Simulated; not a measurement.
# KYSe2 (I-III-VI2 or I-V-VI2 ordering on rocksalt lattice): Wannier functions and tight-binding models, part 2 of 4

Aim: build maximally localised Wannier functions for KYSe2 (I-III-VI2 or I-V-VI2 ordering on rocksalt lattice) from several sets of trial orbitals, and check spreads and centres, and how well the models interpolate the bands. Plan: PBE, anion s p, 4×4×4; PBE, anion s p, 4×4×2; PBE, anion s p, 6×6×4; PBE, anion p, 4×4×4; PBE, metal d and anion p, 4×4×4; PBE, metal d and anion p, disentangled, 4×4×4; PBE, metal d, 4×4×4; r2SCAN, anion s p, 4×4×4; r2SCAN, metal d and anion p, 4×4×4; r2SCAN, anion p, 4×4×4; HSE06, anion s p, 4×4×4; HSE06, anion p, 4×4×4 (level, trial orbitals, Wannier mesh).

Plane waves, PAW.

**5. PBE, anion p, 4×4×4**

File input.yaml:

```yaml
crystal:
  lattice:
    - [4.3197464662, 0.0, 0.0]
    - [0.0, 4.3197464662, 0.0]
    - [0.0, 0.0, 5.8682760692]
  atoms:
    - { symbol: K, position: [0.0, 0.0, 0.0] }
    - { symbol: Se, position: [0.0, 0.0, 0.5] }
    - { symbol: "Y", position: [0.5, 0.5, 0.5] }
    - { symbol: Se, position: [0.5, 0.5, 0.0] }
kpoints:
  mp_grid: { grid: [6, 6, 4] }
  band_path:
    path:
      - [[0.0, 0.0, 0.0], [1.436285053965e-51, 0.5, 0.0], [0.5, 0.5, 0.0], [0.0, 0.0, 0.0], [0.0, 0.0, 0.5], [1.436285053965e-51, 0.5, 0.5], [0.5, 0.5, 0.5], [0.0, 0.0, 0.5]]
      - [[1.436285053965e-51, 0.5, 0.0], [1.436285053965e-51, 0.5, 0.5]]
      - [[0.5, 0.5, 0.0], [0.5, 0.5, 0.5]]
    npoints: 10
hamiltonian:
  xc: pbe
scf:
  occupations: { method: fixed }
  n_extra_bands: 6
output:
  forces: false
  stress: false
  eigenvalues: true
  wannier:
    kmesh: [4, 4, 4]
    projections: [{ species: Se, l: p, shell: 4 }]
    minimise: true
    write_hr: true
    conv_tol: 1.0e-08
    max_iter: 3000
```

Command:

```
> dft run input.yaml --threads 4 --pin off --max-ram 3686MiB --backend cpu --events-out ev --progress --plain --runs-dir out
```

The program printed:

```text
Warning: RAYON_NUM_THREADS=4 ignored (pool sized by the plan → 4); use --threads N
scf.n_extra_bands = 6 over 26 filled bands (N_el = 52.0): the run solves 32 bands
Engine: dft, aarch64-unknown-linux-gnu
Pseudopotentials: kind: paw
Pseudopotential: K, paw, valence charge 9, recommended cutoff 420 eV (normal), K.paw
Pseudopotential: Se, paw, valence charge 16, recommended cutoff 420 eV (normal), Se.paw
Pseudopotential: Y, paw, valence charge 11, recommended cutoff 420 eV (normal), Y.paw
Functional definition: PBE
  parameter kappa = 0.804
  parameter beta = 0.06672455060314922
  exchange = pbe_x(kappa = kappa, mu = beta*pi^2/3)
  correlation = pbe_c(beta = beta)
Crystal: 4 atoms, lattice volume = 109.503 Å³
Basis set: ecut = 420 eV, 2123 PW (Γ)
Bands: 32, of which v1, the nominal top of the filled ones, is band 26 counted from 1 (25 counted from 0)
Symmetry: 16 space group operations
Space group: P4/mmm (ITA 123), of the structure as read, at distance tolerance 4.8e-5 Å
k-points: 30 of 144
Non-local potential: K, projectors of the file, l = 0: 3, l = 1: 2, l = 2: 2
Non-local potential: Se, projectors of the file, l = 0: 2, l = 1: 2, l = 2: 3, l = 3: 1
Non-local potential: Y, projectors of the file, l = 0: 3, l = 1: 2, l = 2: 2, l = 3: 1
PAW form: soft (Blöchl's): semilocal exchange-correlation on the pseudo side does not see the compensation charge
PAW one-centre angular grid: K, 110 points (default); XC on 64 Gauss nodes
PAW one-centre angular grid: Se, 590 points (default); XC on 64 Gauss nodes
PAW one-centre angular grid: Y, 590 points (default); XC on 64 Gauss nodes
Initial density: superposition of atomic densities (neutral atoms: chi_scale 0, normalization atom), corrected by the library's trained network
Initial wavefunctions: pseudopotential atomic-orbital guess
Functional: x = pbe(κ = 0.804, μ = 0.2195149727645171), c = pbe(β = 0.06672455060314922)
SCF iter   1: F=—  HF=-16330.439676 eV  |F-HF|=—  |Δ(HF+E_count)|=         —  Δρ=1.34e-3  dr2=3.34e-3  ethr=1.77e-3  ⟨swp⟩=4.6  Hψ=3225  notcnv=0  defer=80
preconditioner: auto → Resta (q_TF=auto, 2.410 Å⁻¹)  ε∞=3.9  [insulator: Δε(μ)=0.235 eV  Ē_g=9.706 eV  n_scr=28 (ndim 8)  ℏωp=16.6 eV  f_vac=0.006  ε∞_Penn≈3.9]
SCF iter   2: F=—  HF=-16330.437920 eV  |F-HF|=—  |Δ(HF+E_count)|=   1.76e-3  Δρ=7.98e-4  dr2=1.30e-3  ethr=6.43e-6  ⟨swp⟩=2.4  Hψ=1769  notcnv=0  defer=120
SCF iter   3: F=—  HF=-16330.437729 eV  |F-HF|=—  |Δ(HF+E_count)|=   1.90e-4  Δρ=2.68e-4  dr2=1.27e-4  ethr=2.51e-6  ⟨swp⟩=2.0  Hψ=1623  notcnv=0  defer=120
SCF iter   4: F=—  HF=-16330.437651 eV  |F-HF|=—  |Δ(HF+E_count)|=   7.79e-5  Δρ=1.37e-4  dr2=2.21e-5  ethr=2.45e-7  ⟨swp⟩=2.0  Hψ=1701  notcnv=0  defer=57
SCF iter   5: F=—  HF=-16330.437658 eV  |F-HF|=—  |Δ(HF+E_count)|=   6.52e-6  Δρ=3.45e-5  dr2=1.32e-6  ethr=4.24e-8  ⟨swp⟩=2.1  Hψ=1511  notcnv=0  defer=40
SCF iter   6: F=-16330.437658 eV  HF=-16330.437658 eV  |F-HF|=3.04e-8  |Δ(HF+E_count)|=   1.01e-7  Δρ=1.01e-5  dr2=8.98e-8  ethr=1.92e-10  ⟨swp⟩=6.7  Hψ=4014  notcnv=0
SCF 1 converged in 6 iterations: F = -16330.437658 eV  dr2 = 8.98e-8
NSCF: frozen V_eff on 93 k-points
NSCF: frozen V_eff on 22 k-points
the Wannier pass solved 22 of the 64 points of its mesh, and has the states at the others by symmetry: states obtained by the crystal's operations at points that were solved too leave a residual of 3.22e-13 eV (read by the count's bands and the next), within 6.67e-6 eV
SCF converged after 6 iterations
Free energy (F): -16330.437658 eV
Harris-Foulkes:  -16330.437658 eV  (|F-HF|=3.04e-8)
Internal energy: -16330.437658 eV  (E = F + TS)
E sigma→0 (E₀):  -16330.437658 eV
Fermi energy:    7.452278 eV
--- Per-component energies (eV) ---
  E_band       = -966.628217
  E_kinetic    = 798.139177
  E_local      = -6200.377129  (includes V_loc(G=0)·N_el)
  E_nonlocal   = -1130.853262
  E_hartree    = 2886.018722
  E_xc         = -519.092994
  E_vxc        = -563.227751  (∫ρ·V_xc dr)
  E_paw        = -7428.843146  (= ΣΔE_a)
  E_vpaw       = 357.650376  (= ΣTr[D̂ρ^β])
  E_aug_tail   = -0.001170  (compensation charges beyond the density's cutoff)
  E_ewald      = -4735.427855
  E_smearing   = -0.000000  (= −TS)
  E_closure    = 0.000000  (closes the sum)
  Σ components = -16330.437658   (vs F -16330.437658, Δ=0.00e0)
--- Band table (eV; the first three rows and the last of 30) ---
  k-point 0: bands = ["-39.5451", "-39.5399", "-39.4715", "-39.4715", "-39.4543", "-38.4275", "-38.4075", "-38.4075", "-38.3724", "-38.3690", "-35.9965", "-20.9162", "-15.9543", "-15.9543", "-15.8178", "-5.0592", "-4.7002", "-4.4841", "-4.4841", "-3.8463", "5.1264", "5.6392", "5.6392", "7.0358", "7.4523", "7.4523", "7.6447", "9.3426", "9.3640", "9.5281", "9.5281", "10.3781"]
  k-point 1: bands = ["-39.5451", "-39.5399", "-39.4715", "-39.4715", "-39.4543", "-38.4274", "-38.4075", "-38.4075", "-38.3724", "-38.3690", "-35.9967", "-20.9160", "-15.9542", "-15.9542", "-15.8206", "-5.4513", "-4.4834", "-4.4834", "-4.2058", "-3.7740", "4.8289", "5.6340", "5.6340", "5.9974", "7.1741", "7.1741", "7.6842", "9.3527", "9.4541", "10.1214", "10.1214", "12.0742"]
  k-point 2: bands = ["-39.5451", "-39.5399", "-39.4715", "-39.4715", "-39.4543", "-38.4272", "-38.4075", "-38.4075", "-38.3724", "-38.3690", "-35.9968", "-20.9159", "-15.9541", "-15.9541", "-15.8234", "-5.6491", "-4.4828", "-4.4828", "-3.8714", "-3.7286", "4.6057", "5.2369", "5.6300", "5.6300", "6.9645", "6.9645", "7.7257", "9.3630", "9.5144", "10.7315", "10.7315", "11.9985"]
  k-point 29: bands = ["-39.5453", "-39.5398", "-39.4715", "-39.4715", "-39.4542", "-38.4272", "-38.4076", "-38.4076", "-38.3724", "-38.3688", "-35.9932", "-20.9027", "-15.9947", "-15.9947", "-15.8161", "-5.4848", "-4.6082", "-4.6082", "-3.7760", "-3.5565", "4.4729", "4.4729", "4.8676", "5.6388", "6.0375", "6.0375", "10.1095", "10.1095", "10.2989", "10.5124", "10.8354", "13.2268"]
Wannier search: line search 1 of at most 3000: gauge-dependent spread (as the search counts it) 0.1572316 Å², largest recent change 9.7e-3 Å² and fall left 5.1e-6 Å² against conv_tol 1.0e-8 Å², 0 stops escaped
```

Run time: 3.8 s. Hardware: 4 threads of Arm Neoverse V2, shared host; peak memory 0.45 GiB.

wannier.win, as written (k points left out):

```
! dft wannier90 interface
! projections by site (counted from 0) and shell: 1 4P, 3 4P
! states of the run's bands (counted from 1): 21-26
! their least projectability: 0.8512
num_bands = 6
num_wann  = 6
num_iter  = 2000
conv_tol = 1e-8
conv_window = 5
guiding_centres = true
write_hr = true

begin unit_cell_cart
Ang
  4.3197464662  0.0  0.0
  0.0  4.3197464662  0.0
  0.0  0.0  5.8682760692
end unit_cell_cart

begin atoms_frac
K  0.0  0.0  0.0
Se  0.0  0.0  0.5
Y  0.5  0.5  0.5
Se  0.5  0.5  0.0
end atoms_frac

mp_grid = 4 4 4
```

wannier.win names the bands that the functions span: 21-26 (counted from 1; 26 are filled).

The head of wannier.spreads.toml:

```toml
omega_i_ang2 = 15.802207767595405
omega_d_ang2 = 0.00000000000000000000000000004713045746278523
omega_od_ang2 = 0.15722470714225262
omega_total_ang2 = 15.959432474737659
least_projectability = 0.8511631093598431
b_vectors_match_mmn = true
n_iter = 7
converged = true
rejected_fitted_steps = 0
```

The functions (centres in Å, on-site energies from the top of the filled bands):

```csv
n,x,y,z,spread (Å²),on-site (eV),nearest atoms,distance (Å)
1,0.000,0.000,2.934,2.594,-1.755,Se2,0.00
2,0.000,0.000,2.934,2.639,-2.923,Se2,0.00
3,0.000,0.000,2.934,2.639,-2.923,Se2,0.00
4,2.160,2.160,0.000,2.727,-2.128,Se4,0.00
5,2.160,2.160,0.000,2.680,-1.035,Se4,0.00
6,2.160,2.160,0.000,2.680,-1.035,Se4,0.00
```

The largest hoppings ⟨m, 0|H|n, R⟩, one of each Hermitian pair (signs follow the phases of the functions):

```csv
m,n,R,distance (Å),t (eV)
4,4,0 0 1,5.87,0.317
2,2,1 0 0,4.32,0.284
3,3,0 1 0,4.32,0.284
5,5,1 0 0,4.32,0.239
6,6,0 1 0,4.32,0.239
1,1,0 0 1,5.87,0.147
1,5,0 0 0,4.24,-0.137
5,1,1 1 -1,4.24,-0.137
6,1,1 0 0,4.24,-0.137
6,1,0 1 -1,4.24,-0.137
6,1,1 1 -1,4.24,-0.137
1,6,0 0 0,4.24,-0.137
5,1,1 0 -1,4.24,-0.137
5,1,0 1 0,4.24,-0.137
```

Interpolated bands at the corners of the path, eV from the top of the filled bands:

```csv
point,e1,e2,e3,e4,e5,e6
Γ,-2.33,-1.81,-1.81,-0.42,0.00,0.00
X,-3.97,-2.75,-1.76,-1.70,-1.59,-0.60
M,-3.02,-3.02,-1.21,-1.02,-0.65,-0.65
Γ,-2.33,-1.81,-1.81,-0.42,0.00,0.00
Z,-2.85,-2.22,-1.82,-1.82,-0.49,-0.49
R,-4.29,-2.98,-2.80,-2.41,-0.95,-0.87
A,-2.98,-2.98,-2.58,-1.81,-1.41,-1.41
Z,-2.85,-2.22,-1.82,-1.82,-0.49,-0.49
X,-3.97,-2.75,-1.76,-1.70,-1.59,-0.60
R,-4.29,-2.98,-2.80,-2.41,-0.95,-0.87
M,-3.02,-3.02,-1.21,-1.02,-0.65,-0.65
A,-2.98,-2.98,-2.58,-1.81,-1.41,-1.41
```

Along the path each interpolated band stays within 0.07, 0.06, 0.04, 0.04, 0.05, 0.03 eV of the nearest computed level, from the lowest band up.

**6. PBE, metal d and anion p, 4×4×4**

Edit input.yaml of step 5 so:

```diff
@@ -29,3 +29,3 @@
     kmesh: [4, 4, 4]
-    projections: [{ species: Se, l: p, shell: 4 }]
+    projections: [{ species: "Y", l: d, shell: 4 }, { species: Se, l: p, shell: 4 }]
     minimise: true
```

Command:

```
> dft run input.yaml --threads 4 --pin off --max-ram 3686MiB --backend cpu --events-out ev --progress --plain --runs-dir out
```

The program printed:

```text
Warning: RAYON_NUM_THREADS=4 ignored (pool sized by the plan → 4); use --threads N
scf.n_extra_bands = 6 over 26 filled bands (N_el = 52.0): the run solves 32 bands
Engine: dft, aarch64-unknown-linux-gnu
Pseudopotentials: kind: paw
Pseudopotential: K, paw, valence charge 9, recommended cutoff 420 eV (normal), K.paw
Pseudopotential: Se, paw, valence charge 16, recommended cutoff 420 eV (normal), Se.paw
Pseudopotential: Y, paw, valence charge 11, recommended cutoff 420 eV (normal), Y.paw
Functional definition: PBE
  parameter kappa = 0.804
  parameter beta = 0.06672455060314922
  exchange = pbe_x(kappa = kappa, mu = beta*pi^2/3)
  correlation = pbe_c(beta = beta)
Crystal: 4 atoms, lattice volume = 109.503 Å³
Basis set: ecut = 420 eV, 2123 PW (Γ)
Bands: 32, of which v1, the nominal top of the filled ones, is band 26 counted from 1 (25 counted from 0)
Symmetry: 16 space group operations
Space group: P4/mmm (ITA 123), of the structure as read, at distance tolerance 4.8e-5 Å
k-points: 30 of 144
Non-local potential: K, projectors of the file, l = 0: 3, l = 1: 2, l = 2: 2
Non-local potential: Se, projectors of the file, l = 0: 2, l = 1: 2, l = 2: 3, l = 3: 1
Non-local potential: Y, projectors of the file, l = 0: 3, l = 1: 2, l = 2: 2, l = 3: 1
PAW form: soft (Blöchl's): semilocal exchange-correlation on the pseudo side does not see the compensation charge
PAW one-centre angular grid: K, 110 points (default); XC on 64 Gauss nodes
PAW one-centre angular grid: Se, 590 points (default); XC on 64 Gauss nodes
PAW one-centre angular grid: Y, 590 points (default); XC on 64 Gauss nodes
Initial density: superposition of atomic densities (neutral atoms: chi_scale 0, normalization atom), corrected by the library's trained network
Initial wavefunctions: pseudopotential atomic-orbital guess
Functional: x = pbe(κ = 0.804, μ = 0.2195149727645171), c = pbe(β = 0.06672455060314922)
SCF iter   1: F=—  HF=-16330.439676 eV  |F-HF|=—  |Δ(HF+E_count)|=         —  Δρ=1.34e-3  dr2=3.34e-3  ethr=1.77e-3  ⟨swp⟩=4.6  Hψ=3225  notcnv=0  defer=80
preconditioner: auto → Resta (q_TF=auto, 2.410 Å⁻¹)  ε∞=3.9  [insulator: Δε(μ)=0.235 eV  Ē_g=9.706 eV  n_scr=28 (ndim 8)  ℏωp=16.6 eV  f_vac=0.006  ε∞_Penn≈3.9]
SCF iter   2: F=—  HF=-16330.437920 eV  |F-HF|=—  |Δ(HF+E_count)|=   1.76e-3  Δρ=7.98e-4  dr2=1.30e-3  ethr=6.43e-6  ⟨swp⟩=2.4  Hψ=1769  notcnv=0  defer=120
SCF iter   3: F=—  HF=-16330.437729 eV  |F-HF|=—  |Δ(HF+E_count)|=   1.90e-4  Δρ=2.68e-4  dr2=1.27e-4  ethr=2.51e-6  ⟨swp⟩=2.0  Hψ=1623  notcnv=0  defer=120
SCF iter   4: F=—  HF=-16330.437651 eV  |F-HF|=—  |Δ(HF+E_count)|=   7.79e-5  Δρ=1.37e-4  dr2=2.21e-5  ethr=2.45e-7  ⟨swp⟩=2.0  Hψ=1701  notcnv=0  defer=57
SCF iter   5: F=—  HF=-16330.437658 eV  |F-HF|=—  |Δ(HF+E_count)|=   6.52e-6  Δρ=3.45e-5  dr2=1.32e-6  ethr=4.24e-8  ⟨swp⟩=2.1  Hψ=1511  notcnv=0  defer=40
SCF iter   6: F=-16330.437658 eV  HF=-16330.437658 eV  |F-HF|=3.04e-8  |Δ(HF+E_count)|=   1.01e-7  Δρ=1.01e-5  dr2=8.98e-8  ethr=1.92e-10  ⟨swp⟩=6.7  Hψ=4014  notcnv=0
SCF 1 converged in 6 iterations: F = -16330.437658 eV  dr2 = 8.98e-8
NSCF: frozen V_eff on 93 k-points
NSCF: frozen V_eff on 22 k-points
the Wannier pass solved 22 of the 64 points of its mesh, and has the states at the others by symmetry: states obtained by the crystal's operations at points that were solved too leave a residual of 3.22e-13 eV (read by the count's bands and the next), within 6.67e-6 eV
NSCF: frozen V_eff on 22 k-points
the Wannier pass solved 22 of the 64 points of its mesh, and has the states at the others by symmetry: states obtained by the crystal's operations at points that were solved too leave a residual of 3.57e-13 eV (read by the count's bands and the next), within 6.67e-6 eV
SCF converged after 6 iterations
Free energy (F): -16330.437658 eV
Harris-Foulkes:  -16330.437658 eV  (|F-HF|=3.04e-8)
Internal energy: -16330.437658 eV  (E = F + TS)
E sigma→0 (E₀):  -16330.437658 eV
Fermi energy:    7.452278 eV
--- Per-component energies (eV) ---
  E_band       = -966.628217
  E_kinetic    = 798.139177
  E_local      = -6200.377129  (includes V_loc(G=0)·N_el)
  E_nonlocal   = -1130.853262
  E_hartree    = 2886.018722
  E_xc         = -519.092994
  E_vxc        = -563.227751  (∫ρ·V_xc dr)
  E_paw        = -7428.843146  (= ΣΔE_a)
  E_vpaw       = 357.650376  (= ΣTr[D̂ρ^β])
  E_aug_tail   = -0.001170  (compensation charges beyond the density's cutoff)
  E_ewald      = -4735.427855
  E_smearing   = -0.000000  (= −TS)
  E_closure    = 0.000000  (closes the sum)
  Σ components = -16330.437658   (vs F -16330.437658, Δ=0.00e0)
--- Band table (eV; the first three rows and the last of 30) ---
  k-point 0: bands = ["-39.5451", "-39.5399", "-39.4715", "-39.4715", "-39.4543", "-38.4275", "-38.4075", "-38.4075", "-38.3724", "-38.3690", "-35.9965", "-20.9162", "-15.9543", "-15.9543", "-15.8178", "-5.0592", "-4.7002", "-4.4841", "-4.4841", "-3.8463", "5.1264", "5.6392", "5.6392", "7.0358", "7.4523", "7.4523", "7.6447", "9.3426", "9.3640", "9.5281", "9.5281", "10.3781"]
  k-point 1: bands = ["-39.5451", "-39.5399", "-39.4715", "-39.4715", "-39.4543", "-38.4274", "-38.4075", "-38.4075", "-38.3724", "-38.3690", "-35.9967", "-20.9160", "-15.9542", "-15.9542", "-15.8206", "-5.4513", "-4.4834", "-4.4834", "-4.2058", "-3.7740", "4.8289", "5.6340", "5.6340", "5.9974", "7.1741", "7.1741", "7.6842", "9.3527", "9.4541", "10.1214", "10.1214", "12.0742"]
  k-point 2: bands = ["-39.5451", "-39.5399", "-39.4715", "-39.4715", "-39.4543", "-38.4272", "-38.4075", "-38.4075", "-38.3724", "-38.3690", "-35.9968", "-20.9159", "-15.9541", "-15.9541", "-15.8234", "-5.6491", "-4.4828", "-4.4828", "-3.8714", "-3.7286", "4.6057", "5.2369", "5.6300", "5.6300", "6.9645", "6.9645", "7.7257", "9.3630", "9.5144", "10.7315", "10.7315", "11.9985"]
  k-point 29: bands = ["-39.5453", "-39.5398", "-39.4715", "-39.4715", "-39.4542", "-38.4272", "-38.4076", "-38.4076", "-38.3724", "-38.3688", "-35.9932", "-20.9027", "-15.9947", "-15.9947", "-15.8161", "-5.4848", "-4.6082", "-4.6082", "-3.7760", "-3.5565", "4.4729", "4.4729", "4.8676", "5.6388", "6.0375", "6.0375", "10.1095", "10.1095", "10.2989", "10.5124", "10.8354", "13.2268"]
Wannier search: line search 1 of at most 3000: gauge-dependent spread (as the search counts it) 2.5475100 Å², largest recent change 4.1e-1 Å² and fall left 1.1e-3 Å² against conv_tol 1.0e-8 Å², 0 stops escaped
```

It took 5.8 s on 4 threads of Arm Neoverse V2, shared host; peak memory 0.44 GiB.

wannier.win, as written (k points left out):

```
! dft wannier90 interface
! projections by site (counted from 0) and shell: 2 4D, 1 4P, 3 4P
! states of the run's bands (counted from 1): 21-26, combinations of 27-33
! their least projectability: 0.4934
num_bands = 11
num_wann  = 11
num_iter  = 2000
conv_tol = 1e-8
conv_window = 5
guiding_centres = true
write_hr = true

begin unit_cell_cart
Ang
  4.3197464662  0.0  0.0
  0.0  4.3197464662  0.0
  0.0  0.0  5.8682760692
end unit_cell_cart

begin atoms_frac
K  0.0  0.0  0.0
Se  0.0  0.0  0.5
Y  0.5  0.5  0.5
Se  0.5  0.5  0.0
end atoms_frac

mp_grid = 4 4 4
```

wannier.win names the bands that the functions span: 21-26, combinations of 27-33 (counted from 1; 26 are filled). Combinations are drawn from entangled bands, so such a model needn't follow any one band.

The head of wannier.spreads.toml:

```toml
omega_i_ang2 = 28.851206010227457
omega_d_ang2 = 0.00000000000000000000005889760379666045
omega_od_ang2 = 2.542708114716379
omega_total_ang2 = 31.393914124943837
least_projectability = 0.4933969720125966
b_vectors_match_mmn = true
n_iter = 24
converged = true
rejected_fitted_steps = 0
```

The functions (centres in Å, on-site energies from the top of the filled bands):

```csv
n,x,y,z,spread (Å²),on-site (eV),nearest atoms,distance (Å)
1,2.160,2.160,2.934,4.183,2.656,Y3,0.00
2,2.160,2.160,2.934,2.878,2.008,Y3,0.00
3,2.160,2.160,2.934,2.878,2.008,Y3,0.00
4,2.160,2.160,2.934,2.417,1.940,Y3,0.00
5,2.160,2.160,2.934,4.183,2.656,Y3,0.00
6,0.000,0.000,2.934,2.180,-1.377,Se2,0.00
7,0.000,0.000,2.934,2.593,-2.132,Se2,0.00
8,0.000,0.000,2.934,2.593,-2.132,Se2,0.00
9,2.160,2.160,0.000,3.097,-1.550,Se4,0.00
10,2.160,2.160,0.000,2.196,-0.705,Se4,0.00
11,2.160,2.160,0.000,2.196,-0.705,Se4,0.00
```

The largest hoppings ⟨m, 0|H|n, R⟩, one of each Hermitian pair (signs follow the phases of the functions):

```csv
m,n,R,distance (Å),t (eV)
5,7,1 0 0,3.05,-0.912
5,7,0 1 0,3.05,0.912
1,8,1 1 0,3.05,-0.912
1,8,0 0 0,3.05,0.912
5,8,1 0 0,3.05,0.912
5,8,0 1 0,3.05,-0.912
1,7,1 1 0,3.05,-0.912
1,7,0 0 0,3.05,0.912
```

Interpolated bands at the corners of the path, eV from the top of the filled bands (the lowest 3 left out):

```csv
point,e4,e5,e6,e7,e8,e9,e10,e11
Γ,-0.42,0.00,0.00,0.19,1.89,2.08,2.08,2.76
X,-1.70,-1.59,-0.60,2.40,2.70,2.78,3.15,5.39
M,-1.02,-0.65,-0.65,0.89,0.89,2.81,3.03,3.38
Γ,-0.42,0.00,0.00,0.19,1.89,2.08,2.08,2.76
Z,-1.82,-0.49,-0.49,0.27,1.91,2.06,3.28,3.28
R,-2.41,-0.95,-0.87,2.82,3.36,3.40,5.37,6.08
A,-1.81,-1.41,-1.41,2.66,2.66,2.85,3.06,3.38
Z,-1.82,-0.49,-0.49,0.27,1.91,2.06,3.28,3.28
X,-1.70,-1.59,-0.60,2.40,2.70,2.78,3.15,5.39
R,-2.41,-0.95,-0.87,2.82,3.36,3.40,5.37,6.08
M,-1.02,-0.65,-0.65,0.89,0.89,2.81,3.03,3.38
A,-1.81,-1.41,-1.41,2.66,2.66,2.85,3.06,3.38
```

Along the path each interpolated band stays within 0.06, 0.10, 0.03, 0.04, 0.04, 0.02, 0.18, 0.12, 0.38, 0.75, 0.84 eV of the nearest computed level, from the lowest band up.

(Part 2 of 4 ends here.)
